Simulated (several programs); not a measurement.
# MgSnP₂ (ordering on wurtzite) from semi-empirical methods to plane-wave DFT

An ordered 4-atom cell of MgSnP₂ on the wurtzite lattice (P3m1), relaxed with r2SCAN in the unnamed code, was computed with several methods. Space group P3m1 (No. 156), trigonal; a = 4.135 Å, c = 6.794 Å in the conventional setting, 25.15 Å³ an atom. Mg is surrounded by 4 P at 2.47–2.66 Å; Sn is surrounded by 4 P at 2.43–2.62 Å; P is surrounded by 3 Sn at 2.62 Å and 1 Mg at 2.66 Å; P is surrounded by 1 Sn at 2.43 Å and 3 Mg at 2.47 Å. (Calculated; spin-unpolarised; the phase may be known or hypothetical.)

```cif
data_structure
_symmetry_space_group_name_H-M 'P3m1'
_symmetry_Int_Tables_number 156
_cell_length_a 4.1350
_cell_length_b 4.1350
_cell_length_c 6.7945
_cell_angle_alpha 90.000
_cell_angle_beta 90.000
_cell_angle_gamma 120.000
_cell_volume 100.61
loop_
_atom_site_label
_atom_site_type_symbol
_atom_site_symmetry_multiplicity
_atom_site_Wyckoff_symbol
_atom_site_fract_x
_atom_site_fract_y
_atom_site_fract_z
_atom_site_occupancy
Mg1 Mg 1 b 0.33333 0.66667 0.97545 1
Sn1 Sn 1 c 0.66667 0.33333 0.52528 1
P1 P 1 b 0.33333 0.66667 0.36648 1
P2 P 1 c 0.66667 0.33333 0.88279 1
```

Gaps and times are for a single point on this cell; volume and bulk modulus come from each method's own relaxation or energy curve at fixed shape, which is too stiff where a cell has free coordinates or axes. Times are rough, from shared hosts (Arm Neoverse V1). A double dagger marks a value from a curve with shape and coordinates held. PM6 (MOPAC), PM7 (MOPAC), GFN1-xTB (tblite) treat a cluster of cells at its zone centre, which samples few k points: where these miss a band edge, the gap comes out too large for that reason alone. Gaps from k meshes are read at a limited set of points (mesh, symmetry points, PBE's band edges), so each method's own least gap may be somewhat smaller. xTB and the PM methods were fitted mostly to molecules, and can miss a solid's gap by electronvolts. Minimal bases can be far off for gaps. Times of the plane-wave ladder aren't listed, since it ran on unlike processors and cards. d marks a direct gap, i an indirect one (no mark: not told apart), a dash a value that wasn't computed or didn't pass its checks.

| method | kind | gap (eV) | own volume (Å³/atom) | bulk modulus (GPa) | atoms computed | processor time |
| --- | --- | --- | --- | --- | --- | --- |
| PBEsol | semilocal | – | 24.92 | – | 4 | – |
| light PBE (260 eV and a coarse mesh) | light plane-wave | overlap 0.01 | – | – | 4 | 3.4 s |
| GFN1-xTB (tblite) | tight binding | 0 | 24.49‡ | 61‡ | cluster | – |
| PM7 (MOPAC) | semi-empirical | 6.05 | – | – | cluster | – |
| PM6 (MOPAC) | semi-empirical | 4.08 | – | – | cluster | – |
| PBE | semilocal | overlap 0.01 | 25.73 | 55‡ | 4 | – |
| LDA | semilocal | overlap 0.01 | 24.28 | – | 4 | – |
| PBE/SZV (CP2K) | small basis | overlap 0.01 | – | – | 4 | – |
| PBE/single zeta (GPAW) | small basis | overlap 0.01 | – | – | 4 | – |
| PBE/DZVP (CP2K) | small basis | overlap 0.01 | – | – | 4 | – |
| r2SCAN | semilocal | 0 | 25.15 | 61‡ | 4 | – |
| PBE+SOC | semilocal | 0.03 i | – | – | 4 | – |
| PBE0 | hybrid | 0.94 d | – | – | 4 | – |
| HSE06 | hybrid | 0.32 d | 25.02 | – | 4 | – |
| HSE06+SOC | hybrid | 0.30 d | – | – | 4 | – |

Against HSE06 (0.32 eV) and with closed or daggered gaps left aside, the nearest gap at the points sampled is that of HSE06+SOC (-0.02 eV) and the farthest that of PM7 (MOPAC) (+5.73 eV). HSE06 is only a yardstick of convenience, and nearness to it can be luck.

Volumes against r2SCAN's: PBEsol -0.9 %, PBE +2.3 %, LDA -3.5 %, HSE06 -0.5 %.

Runs without a result: GFN2-xTB (tblite) (single point).

With PBE and r2SCAN the bands overlap or touch, or nearly. Semilocal functionals can close a real gap, so this doesn't show a metal; small gaps of other methods may in turn close between the points read or with spin-orbit coupling, and the solid may be a semimetal.

Only the rows marked +SOC include spin-orbit coupling.
